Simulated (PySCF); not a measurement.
# C₄H₁₀Si: core binding energies at several levels of theory

Aim: compute the core binding energies of C₄H₁₀Si (`[SiH3]CC1CC1`) at several levels, and see how far they spread and what each costs.

Programs: PySCF 2.14.0, with density-fitted response routines of our own. Each step states its level of theory. These are calculated values for one molecule in the gas phase, unless marked as measured. Atoms are numbered from 0 throughout.

## (1) The starting structure

15 atoms, charge 0, multiplicity 1; geometry from: GFN2-xTB. The atoms were then displaced at random by about 0.01 Å, so the start is not that level's minimum.

Bonds of the start (Å): Si0–C1 1.94, C1–C2 1.52, C2–C3 1.47, C3–C4 1.51, C4–C2 1.48, Si0–H5 1.47, Si0–H6 1.44, Si0–H7 1.45, C1–H8 1.08, C1–H9 1.10, C2–H10 1.08, C3–H11 1.09, C3–H12 1.07, C4–H13 1.08, C4–H14 1.08.

## (2) Relaxing the molecule at PBE0-D3(BJ)/def2-SVP

The job: settings as JSON, then the geometry in Å.

```
{"job": {"xc": "PBE0", "basis": "def2-SVP", "d3": "d3bj", "grid": 1, "shake": 0.01, "kind": "geom"}, "charge": 0, "multiplicity": 1}
Si     2.202740    -0.235530     0.359630
C      0.667270     0.604440    -0.468780
C     -0.557560    -0.294080    -0.483160
C     -1.364630    -0.394060     0.742640
C     -1.920940     0.286210    -0.491230
H      3.304460     0.730820     0.312470
H      2.540590    -1.433630    -0.372970
H      1.880590    -0.537260     1.740290
H      0.915100     0.893140    -1.475720
H      0.422050     1.532910     0.065060
H     -0.403940    -1.204900    -1.037120
H     -1.807350    -1.355760     1.019020
H     -1.169590     0.225390     1.588790
H     -2.705550    -0.192710    -1.051150
H     -2.018590     1.357640    -0.455010
```

Command:

```console
$ OMP_NUM_THREADS=1 python probes_run.py task.json out
```

One launch serves the whole session: the jobs run in the order shown.

What it wrote:

```text
step   0  E = -447.38369325  max force = 0.026390
step   1  E = -447.38992505  max force = 0.005078
step   2  E = -447.39009542  max force = 0.001407
step   3  E = -447.39011264  max force = 0.000529
step   4  E = -447.39011714  max force = 0.000348
optimisation converged
```

It took 23 s on 1 thread of Arm Neoverse V2, shared host; peak memory 0.49 GiB.

Step by step:

```
step  energy from step 0 (eV)  largest force component (eV/Å)
   0                   0.0000                          1.3570
   1                  -0.1696                          0.2611
   2                  -0.1742                          0.0724
   3                  -0.1747                          0.0272
   4                  -0.1748                          0.0179
```

Close pairs (by a distance rule), those that changed most:

```
  bond  before (Å)  after (Å)  change (Å)
Si0–H6       1.444      1.497      +0.052
Si0–C1       1.936      1.889      -0.047
Si0–H7       1.449      1.496      +0.046
 C2–C3       1.471      1.501      +0.030
Si0–H5       1.466      1.497      +0.030
C3–H12       1.067      1.094      +0.028
 C1–H8       1.076      1.104      +0.028
 C2–C4       1.482      1.501      +0.019
```

The next job starts from the end point, and lists it.

```
                         at the end point                 value
  point group (found at 0.08 Å tolerance)                    C1
rotational constants (GHz, main isotopes)  10.403, 1.952, 1.805
                        dipole moment (D)                  0.79
```

## (3) Core holes by ΔSCF: SCAN, X2C

The job: settings as JSON, then the geometry in Å.

```
{"job": {"kind": "xps"}, "charge": 0, "multiplicity": 1}
Si     2.352620     0.164785     0.231431
C      0.813473     0.892480    -0.587140
C     -0.364038    -0.055057    -0.580112
C     -1.226933    -0.187495     0.641494
C     -1.773504     0.461302    -0.597312
H      3.490640     1.134811     0.168183
H      2.766212    -1.094915    -0.462633
H      2.082660    -0.157718     1.666761
H      1.067096     1.188167    -1.620126
H      0.554230     1.826120    -0.057827
H     -0.197172    -0.983720    -1.138360
H     -1.595060    -1.178953     0.918111
H     -0.996736     0.455353     1.496594
H     -2.522424    -0.077958    -1.183524
H     -1.911467     1.546617    -0.585634
```

With the program's defaults for keys left out, this is: delta-SCF UKS SCAN, pcX-2 on the ionised atom, pcseg-1 elsewhere, spin-free X2C.

What it wrote:

```text
ground state, core basis on atom 0 (Si), 166 functions
  cycle   1  E = -448.42347557  |g| = 4.70e-01
  cycle   2  E = -448.36433605  |g| = 6.51e-01
  cycle   3  E = -448.48519938  |g| = 5.88e-02
  cycle   4  E = -448.48592700  |g| = 3.04e-02
  cycle   5  E = -448.48615125  |g| = 7.96e-03
  cycle   6  E = -448.48616858  |g| = 1.74e-03
  cycle   7  E = -448.48616603  |g| = 6.57e-04
  cycle   8  E = -448.48616839  |g| = 1.79e-04
  E(ground) = -448.48371799 Eh
hole in Si 1s of atom 0
  cycle   1  E = -379.57191366  |g| = 4.35e+00
  cycle   2  E = -379.68948709  |g| = 2.11e+00
  cycle   3  E = -380.31827062  |g| = 7.20e-01
  cycle   4  E = -380.58903090  |g| = 2.74e-01
  cycle   5  E = -380.62680228  |g| = 9.15e-02
  cycle   6  E = -380.63088467  |g| = 2.30e-02
  cycle   7  E = -380.63114233  |g| = 7.55e-03
  cycle   8  E = -380.63116451  |g| = 3.70e-03
  cycle   9  E = -380.63117282  |g| = 8.28e-04
  cycle  10  E = -380.63117272  |g| = 2.49e-04
  E(ion) = -380.63660616 Eh   <S^2> = 0.7524   hole on atom = 1.000   binding energy = 1846.214 eV
hole in Si 2p of atom 0
  cycle   1  E = -444.23048375  |g| = 1.23e+00
  cycle   2  E = -444.11997488  |g| = 1.07e+00
  cycle   3  E = -444.51644041  |g| = 2.49e-01
  cycle   4  E = -444.54925538  |g| = 1.01e-01
  cycle   5  E = -444.55405181  |g| = 3.24e-02
  cycle   6  E = -444.55464229  |g| = 5.72e-03
  cycle   7  E = -444.55465349  |g| = 3.59e-03
  cycle   8  E = -444.55466025  |g| = 8.08e-04
  cycle   9  E = -444.55466079  |g| = 2.48e-04
  E(ion) = -444.56353414 Eh   <S^2> = 0.7523   hole on atom = 1.002   binding energy = 106.674 eV
  2p3/2 = 106.475 eV   2p1/2 = 107.098 eV
ground state, core basis on atom 1 (C), 155 functions
  cycle   1  E = -448.39257059  |g| = 6.03e-02
  cycle   2  E = -448.39257985  |g| = 2.33e-02
  cycle   3  E = -448.39265974  |g| = 1.72e-02
  cycle   4  E = -448.39273805  |g| = 3.15e-03
  cycle   5  E = -448.39274165  |g| = 3.36e-04
  E(ground) = -448.43201435 Eh
hole in C 1s of atom 1
  cycle   1  E = -437.15015950  |g| = 1.51e+00
  cycle   2  E = -436.36779375  |g| = 1.89e+00
  cycle   3  E = -437.67391151  |g| = 3.50e-01
  cycle   4  E = -437.71761091  |g| = 1.41e-01
  cycle   5  E = -437.72670546  |g| = 4.78e-02
  cycle   6  E = -437.72771017  |g| = 6.70e-03
  cycle   7  E = -437.72773255  |g| = 4.57e-03
  cycle   8  E = -437.72774372  |g| = 1.46e-03
  cycle   9  E = -437.72774539  |g| = 7.07e-04
  cycle  10  E = -437.72774598  |g| = 1.64e-04
  E(ion) = -437.76575081 Eh   <S^2> = 0.7686   hole on atom = 1.000   binding energy = 290.244 eV
ground state, core basis on atom 2 (C), 155 functions
  cycle   1  E = -448.39402209  |g| = 5.82e-02
  cycle   2  E = -448.39399098  |g| = 2.01e-02
  cycle   3  E = -448.39399127  |g| = 1.97e-02
  cycle   4  E = -448.39409283  |g| = 8.70e-04
  cycle   5  E = -448.39409294  |g| = 2.88e-04
  E(ground) = -448.43343729 Eh
hole in C 1s of atom 2
  cycle   1  E = -437.13667879  |g| = 1.52e+00
  cycle   2  E = -436.21248396  |g| = 2.01e+00
  cycle   3  E = -437.65537969  |g| = 3.67e-01
  cycle   4  E = -437.70662705  |g| = 1.16e-01
  cycle   5  E = -437.71156071  |g| = 4.97e-02
  cycle   6  E = -437.71275478  |g| = 9.21e-03
  cycle   7  E = -437.71280859  |g| = 4.18e-03
  cycle   8  E = -437.71282235  |g| = 2.22e-03
  cycle   9  E = -437.71282559  |g| = 1.02e-03
  cycle  10  E = -437.71282738  |g| = 2.03e-04
  E(ion) = -437.75138676 Eh   <S^2> = 0.7727   hole on atom = 1.000   binding energy = 290.673 eV
ground state, core basis on atom 3 (C), 155 functions
  cycle   1  E = -448.39324631  |g| = 5.77e-02
  cycle   2  E = -448.39319027  |g| = 2.31e-02
  cycle   3  E = -448.39318493  |g| = 2.32e-02
  cycle   4  E = -448.39331863  |g| = 1.74e-03
  cycle   5  E = -448.39331929  |g| = 3.74e-04
  E(ground) = -448.43288674 Eh
hole in C 1s of atom 3
  cycle   1  E = -437.14890476  |g| = 1.51e+00
  cycle   2  E = -436.42483548  |g| = 1.87e+00
  cycle   3  E = -437.67045615  |g| = 3.42e-01
  cycle   4  E = -437.71297171  |g| = 1.08e-01
  cycle   5  E = -437.71780786  |g| = 4.53e-02
  cycle   6  E = -437.71886870  |g| = 8.58e-03
  cycle   7  E = -437.71890343  |g| = 5.44e-03
  cycle   8  E = -437.71892005  |g| = 2.05e-03
  cycle   9  E = -437.71892401  |g| = 9.53e-04
  cycle  10  E = -437.71892522  |g| = 2.36e-04
  E(ion) = -437.75736452 Eh   <S^2> = 0.7702   hole on atom = 1.000   binding energy = 290.496 eV
```

It took 28 s on 1 thread of Arm Neoverse V2, shared host; peak memory 0.53 GiB.

Binding energies by hole, beside the orbital energy of the ground state; the difference holds orbital relaxation and, for a density functional, its self-interaction error:

```
       hole  stands for                 environment  ΔSCF (eV; 2p as the shell's mean)  −ε (eV)   ⟨S²⟩
Si1s on Si0         Si0    silicon bonded to C, 3 H                            1846.21   1793.1  0.752
Si2p on Si0         Si0    silicon bonded to C, 3 H                             106.68     95.9  0.752
  C1s on C1          C1        sp3 CH2 bonded to Si                             290.24    273.6  0.769
  C1s on C2          C2  three-membered-ring carbon                             290.67    274.0  0.773
  C1s on C3      C3, C4  three-membered-ring carbon                             290.50    273.6  0.770
```

Each hole run stands for the others of its class of like atoms.

With the spin-orbit splitting: Si0 2p3/2 106.47, 2p1/2 107.10 eV. The table gives each 2p level as the mean over the whole 2p shell (two parts 2p3/2, one part 2p1/2), which differs a little from the single hole in the log.

## (4) X-ray photoelectron lines: B3LYP, X2C

Settings changed since step 3:

```diff
@@ -1,2 +1,2 @@
-{"job": {"kind": "xps"}, "charge": 0, "multiplicity": 1}
+{"job": {"kind": "xps", "xc": "B3LYP"}, "charge": 0, "multiplicity": 1}
 Si     2.352620     0.164785     0.231431
```

Level: delta-SCF UKS B3LYP, pcX-2 on the ionised atom, pcseg-1 elsewhere, spin-free X2C.

What it wrote:

```text
ground state, core basis on atom 0 (Si), 166 functions
  cycle   1  E = -448.54238271  |g| = 3.65e-01
  cycle   2  E = -448.52285069  |g| = 4.57e-01
  cycle   3  E = -448.57969511  |g| = 3.64e-02
  cycle   4  E = -448.57994171  |g| = 1.99e-02
  cycle   5  E = -448.58003248  |g| = 5.01e-03
  cycle   6  E = -448.58003939  |g| = 7.51e-04
  cycle   7  E = -448.58004011  |g| = 2.35e-04
  E(ground) = -448.57953537 Eh
hole in Si 1s of atom 0
  cycle   1  E = -379.70379884  |g| = 4.39e+00
  cycle   2  E = -380.07814547  |g| = 1.98e+00
  cycle   3  E = -380.63090660  |g| = 5.37e-01
  cycle   4  E = -380.75780255  |g| = 2.02e-01
  cycle   5  E = -380.77950194  |g| = 5.91e-02
  cycle   6  E = -380.78130652  |g| = 7.75e-03
  cycle   7  E = -380.78133498  |g| = 3.32e-03
  cycle   8  E = -380.78133918  |g| = 6.94e-04
  cycle   9  E = -380.78133910  |g| = 1.96e-04
  E(ion) = -380.78081564 Eh   <S^2> = 0.7519   hole on atom = 1.000   binding energy = 1844.897 eV
hole in Si 2p of atom 0
  cycle   1  E = -444.33224882  |g| = 1.22e+00
  cycle   2  E = -444.36420602  |g| = 9.56e-01
  cycle   3  E = -444.64667566  |g| = 1.48e-01
  cycle   4  E = -444.65726059  |g| = 7.17e-02
  cycle   5  E = -444.65978136  |g| = 2.04e-02
  cycle   6  E = -444.66001188  |g| = 2.38e-03
  cycle   7  E = -444.66001390  |g| = 1.14e-03
  cycle   8  E = -444.66001407  |g| = 3.75e-04
  E(ion) = -444.65951107 Eh   <S^2> = 0.7524   hole on atom = 1.002   binding energy = 106.669 eV
  2p3/2 = 106.473 eV   2p1/2 = 107.092 eV
ground state, core basis on atom 1 (C), 155 functions
  cycle   1  E = -448.51329171  |g| = 4.39e-02
  cycle   2  E = -448.51327758  |g| = 2.03e-02
  cycle   3  E = -448.51333081  |g| = 1.56e-02
  cycle   4  E = -448.51339484  |g| = 2.40e-03
  cycle   5  E = -448.51339607  |g| = 2.45e-04
  E(ground) = -448.51293877 Eh
hole in C 1s of atom 1
  cycle   1  E = -437.27603308  |g| = 1.52e+00
  cycle   2  E = -436.66681044  |g| = 1.80e+00
  cycle   3  E = -437.81138916  |g| = 2.80e-01
  cycle   4  E = -437.84078145  |g| = 9.72e-02
  cycle   5  E = -437.84511224  |g| = 2.80e-02
  cycle   6  E = -437.84548375  |g| = 3.32e-03
  cycle   7  E = -437.84549101  |g| = 1.88e-03
  cycle   8  E = -437.84549353  |g| = 7.70e-04
  cycle   9  E = -437.84549347  |g| = 2.10e-04
  E(ion) = -437.84512691 Eh   <S^2> = 0.7601   hole on atom = 1.000   binding energy = 290.286 eV
ground state, core basis on atom 2 (C), 155 functions
  cycle   1  E = -448.51441916  |g| = 4.36e-02
  cycle   2  E = -448.51437911  |g| = 2.14e-02
  cycle   3  E = -448.51442542  |g| = 1.56e-02
  cycle   4  E = -448.51448289  |g| = 9.66e-04
  cycle   5  E = -448.51448387  |g| = 2.22e-04
  E(ground) = -448.51399463 Eh
hole in C 1s of atom 2
  cycle   1  E = -437.26129541  |g| = 1.53e+00
  cycle   2  E = -436.52482417  |g| = 1.92e+00
  cycle   3  E = -437.79254227  |g| = 2.95e-01
  cycle   4  E = -437.82626141  |g| = 8.11e-02
  cycle   5  E = -437.82889878  |g| = 2.99e-02
  cycle   6  E = -437.82934401  |g| = 3.53e-03
  cycle   7  E = -437.82935237  |g| = 1.76e-03
  cycle   8  E = -437.82935480  |g| = 8.66e-04
  cycle   9  E = -437.82935481  |g| = 1.90e-04
  E(ion) = -437.82894997 Eh   <S^2> = 0.7609   hole on atom = 1.000   binding energy = 290.755 eV
ground state, core basis on atom 3 (C), 155 functions
  cycle   1  E = -448.51416686  |g| = 4.29e-02
  cycle   2  E = -448.51413439  |g| = 1.89e-02
  cycle   3  E = -448.51415555  |g| = 1.59e-02
  cycle   4  E = -448.51421679  |g| = 8.93e-04
  cycle   5  E = -448.51421659  |g| = 2.49e-04
  E(ground) = -448.51374256 Eh
hole in C 1s of atom 3
  cycle   1  E = -437.27230888  |g| = 1.52e+00
  cycle   2  E = -436.69495332  |g| = 1.80e+00
  cycle   3  E = -437.80305025  |g| = 2.76e-01
  cycle   4  E = -437.83152006  |g| = 7.82e-02
  cycle   5  E = -437.83423564  |g| = 2.73e-02
  cycle   6  E = -437.83462460  |g| = 3.81e-03
  cycle   7  E = -437.83463305  |g| = 2.20e-03
  cycle   8  E = -437.83463573  |g| = 8.44e-04
  cycle   9  E = -437.83463664  |g| = 2.31e-04
  E(ion) = -437.83417646 Eh   <S^2> = 0.7605   hole on atom = 1.000   binding energy = 290.606 eV
```

Run time: 31 s. Hardware: 1 thread of Arm Neoverse V2, shared host; peak memory 0.63 GiB.

The holes in one table. −ε is the ground-state orbital energy:

```
       hole  stands for                 environment  ΔSCF (eV; 2p as the shell's mean)  −ε (eV)   ⟨S²⟩
Si1s on Si0         Si0    silicon bonded to C, 3 H                            1844.90   1802.6  0.752
Si2p on Si0         Si0    silicon bonded to C, 3 H                             106.68     98.5  0.752
  C1s on C1          C1        sp3 CH2 bonded to Si                             290.29    276.9  0.760
  C1s on C2          C2  three-membered-ring carbon                             290.75    277.3  0.761
  C1s on C3      C3, C4  three-membered-ring carbon                             290.61    277.0  0.760
```

Each hole run stands for the others of its class of like atoms.

With the spin-orbit splitting: Si0 2p3/2 106.47, 2p1/2 107.09 eV. The table gives each 2p level as the mean over the whole 2p shell (two parts 2p3/2, one part 2p1/2), which differs a little from the single hole in the log.

## (5) Core holes by ΔSCF: PBE0, X2C

Settings changed since step 4:

```diff
@@ -1,2 +1,2 @@
-{"job": {"kind": "xps", "xc": "B3LYP"}, "charge": 0, "multiplicity": 1}
+{"job": {"kind": "xps", "xc": "PBE0"}, "charge": 0, "multiplicity": 1}
 Si     2.352620     0.164785     0.231431
```

Method: delta-SCF UKS PBE0, pcX-2 on the ionised atom, pcseg-1 elsewhere, spin-free X2C.

What it wrote:

```text
ground state, core basis on atom 0 (Si), 166 functions
  cycle   1  E = -448.20295323  |g| = 3.10e-01
  cycle   2  E = -448.19665570  |g| = 3.51e-01
  cycle   3  E = -448.22988610  |g| = 3.05e-02
  cycle   4  E = -448.23005814  |g| = 1.63e-02
  cycle   5  E = -448.23011915  |g| = 3.86e-03
  cycle   6  E = -448.23012285  |g| = 5.65e-04
  cycle   7  E = -448.23012335  |g| = 1.83e-04
  E(ground) = -448.22972636 Eh
hole in Si 1s of atom 0
  cycle   1  E = -379.38600953  |g| = 4.38e+00
  cycle   2  E = -379.87823105  |g| = 1.85e+00
  cycle   3  E = -380.35599221  |g| = 4.60e-01
  cycle   4  E = -380.44755157  |g| = 1.67e-01
  cycle   5  E = -380.46241870  |g| = 4.50e-02
  cycle   6  E = -380.46345669  |g| = 5.89e-03
  cycle   7  E = -380.46347283  |g| = 2.47e-03
  cycle   8  E = -380.46347591  |g| = 5.59e-04
  cycle   9  E = -380.46347534  |g| = 1.92e-04
  E(ion) = -380.46304897 Eh   <S^2> = 0.7520   hole on atom = 1.000   binding energy = 1844.025 eV
hole in Si 2p of atom 0
  cycle   1  E = -443.99621123  |g| = 1.22e+00
  cycle   2  E = -444.07857463  |g| = 8.77e-01
  cycle   3  E = -444.31316262  |g| = 1.29e-01
  cycle   4  E = -444.32123110  |g| = 6.06e-02
  cycle   5  E = -444.32303593  |g| = 1.67e-02
  cycle   6  E = -444.32318837  |g| = 2.04e-03
  cycle   7  E = -444.32318984  |g| = 1.05e-03
  cycle   8  E = -444.32319004  |g| = 3.83e-04
  E(ion) = -444.32277884 Eh   <S^2> = 0.7530   hole on atom = 1.002   binding energy = 106.313 eV
  2p3/2 = 106.118 eV   2p1/2 = 106.734 eV
ground state, core basis on atom 1 (C), 155 functions
  cycle   1  E = -448.16473184  |g| = 5.85e-02
  cycle   2  E = -448.16472592  |g| = 1.64e-02
  cycle   3  E = -448.16472427  |g| = 1.72e-02
  cycle   4  E = -448.16479947  |g| = 1.48e-03
  cycle   5  E = -448.16480099  |g| = 1.67e-04
  E(ground) = -448.16447599 Eh
hole in C 1s of atom 1
  cycle   1  E = -436.94600571  |g| = 1.52e+00
  cycle   2  E = -436.47987846  |g| = 1.68e+00
  cycle   3  E = -437.48324378  |g| = 2.69e-01
  cycle   4  E = -437.51143489  |g| = 8.48e-02
  cycle   5  E = -437.51473143  |g| = 2.41e-02
  cycle   6  E = -437.51501096  |g| = 3.23e-03
  cycle   7  E = -437.51501894  |g| = 1.86e-03
  cycle   8  E = -437.51502159  |g| = 8.34e-04
  cycle   9  E = -437.51502249  |g| = 2.20e-04
  E(ion) = -437.51476205 Eh   <S^2> = 0.7634   hole on atom = 1.000   binding energy = 289.793 eV
ground state, core basis on atom 2 (C), 155 functions
  cycle   1  E = -448.16626561  |g| = 5.99e-02
  cycle   2  E = -448.16624026  |g| = 2.08e-02
  cycle   3  E = -448.16626488  |g| = 1.80e-02
  cycle   4  E = -448.16634205  |g| = 6.48e-04
  cycle   5  E = -448.16634128  |g| = 1.86e-04
  E(ground) = -448.16597466 Eh
hole in C 1s of atom 2
  cycle   1  E = -436.93242761  |g| = 1.53e+00
  cycle   2  E = -436.34940278  |g| = 1.79e+00
  cycle   3  E = -437.46390480  |g| = 2.87e-01
  cycle   4  E = -437.49658766  |g| = 7.11e-02
  cycle   5  E = -437.49864963  |g| = 2.56e-02
  cycle   6  E = -437.49897849  |g| = 3.53e-03
  cycle   7  E = -437.49898921  |g| = 1.76e-03
  cycle   8  E = -437.49899268  |g| = 9.41e-04
  cycle   9  E = -437.49899375  |g| = 1.96e-04
  E(ion) = -437.49870101 Eh   <S^2> = 0.7646   hole on atom = 1.000   binding energy = 290.271 eV
ground state, core basis on atom 3 (C), 155 functions
  cycle   1  E = -448.16549774  |g| = 5.90e-02
  cycle   2  E = -448.16547053  |g| = 1.89e-02
  cycle   3  E = -448.16546702  |g| = 1.89e-02
  cycle   4  E = -448.16555492  |g| = 8.22e-04
  cycle   5  E = -448.16555573  |g| = 1.87e-04
  E(ground) = -448.16521999 Eh
hole in C 1s of atom 3
  cycle   1  E = -436.94439701  |g| = 1.52e+00
  cycle   2  E = -436.50858427  |g| = 1.67e+00
  cycle   3  E = -437.47582521  |g| = 2.66e-01
  cycle   4  E = -437.50305810  |g| = 6.92e-02
  cycle   5  E = -437.50521526  |g| = 2.32e-02
  cycle   6  E = -437.50549993  |g| = 3.71e-03
  cycle   7  E = -437.50551015  |g| = 2.15e-03
  cycle   8  E = -437.50551373  |g| = 9.29e-04
  cycle   9  E = -437.50551521  |g| = 2.36e-04
  E(ion) = -437.50519006 Eh   <S^2> = 0.7638   hole on atom = 1.000   binding energy = 290.074 eV
```

Run time: 29 s. Hardware: 1 thread of Arm Neoverse V2, shared host; peak memory 0.63 GiB.

Binding energies by hole, beside the orbital energy of the ground state; the difference holds orbital relaxation and, for a density functional, its self-interaction error:

```
       hole  stands for                 environment  ΔSCF (eV; 2p as the shell's mean)  −ε (eV)   ⟨S²⟩
Si1s on Si0         Si0    silicon bonded to C, 3 H                            1844.03   1806.3  0.752
Si2p on Si0         Si0    silicon bonded to C, 3 H                             106.32     99.2  0.753
  C1s on C1          C1        sp3 CH2 bonded to Si                             289.79    278.3  0.763
  C1s on C2          C2  three-membered-ring carbon                             290.27    278.7  0.765
  C1s on C3      C3, C4  three-membered-ring carbon                             290.07    278.4  0.764
```

Each hole run stands for the others of its class of like atoms.

With the spin-orbit splitting: Si0 2p3/2 106.12, 2p1/2 106.73 eV. The table gives each 2p level as the mean over the whole 2p shell (two parts 2p3/2, one part 2p1/2), which differs a little from the single hole in the log.

[end of part 1 of 3]
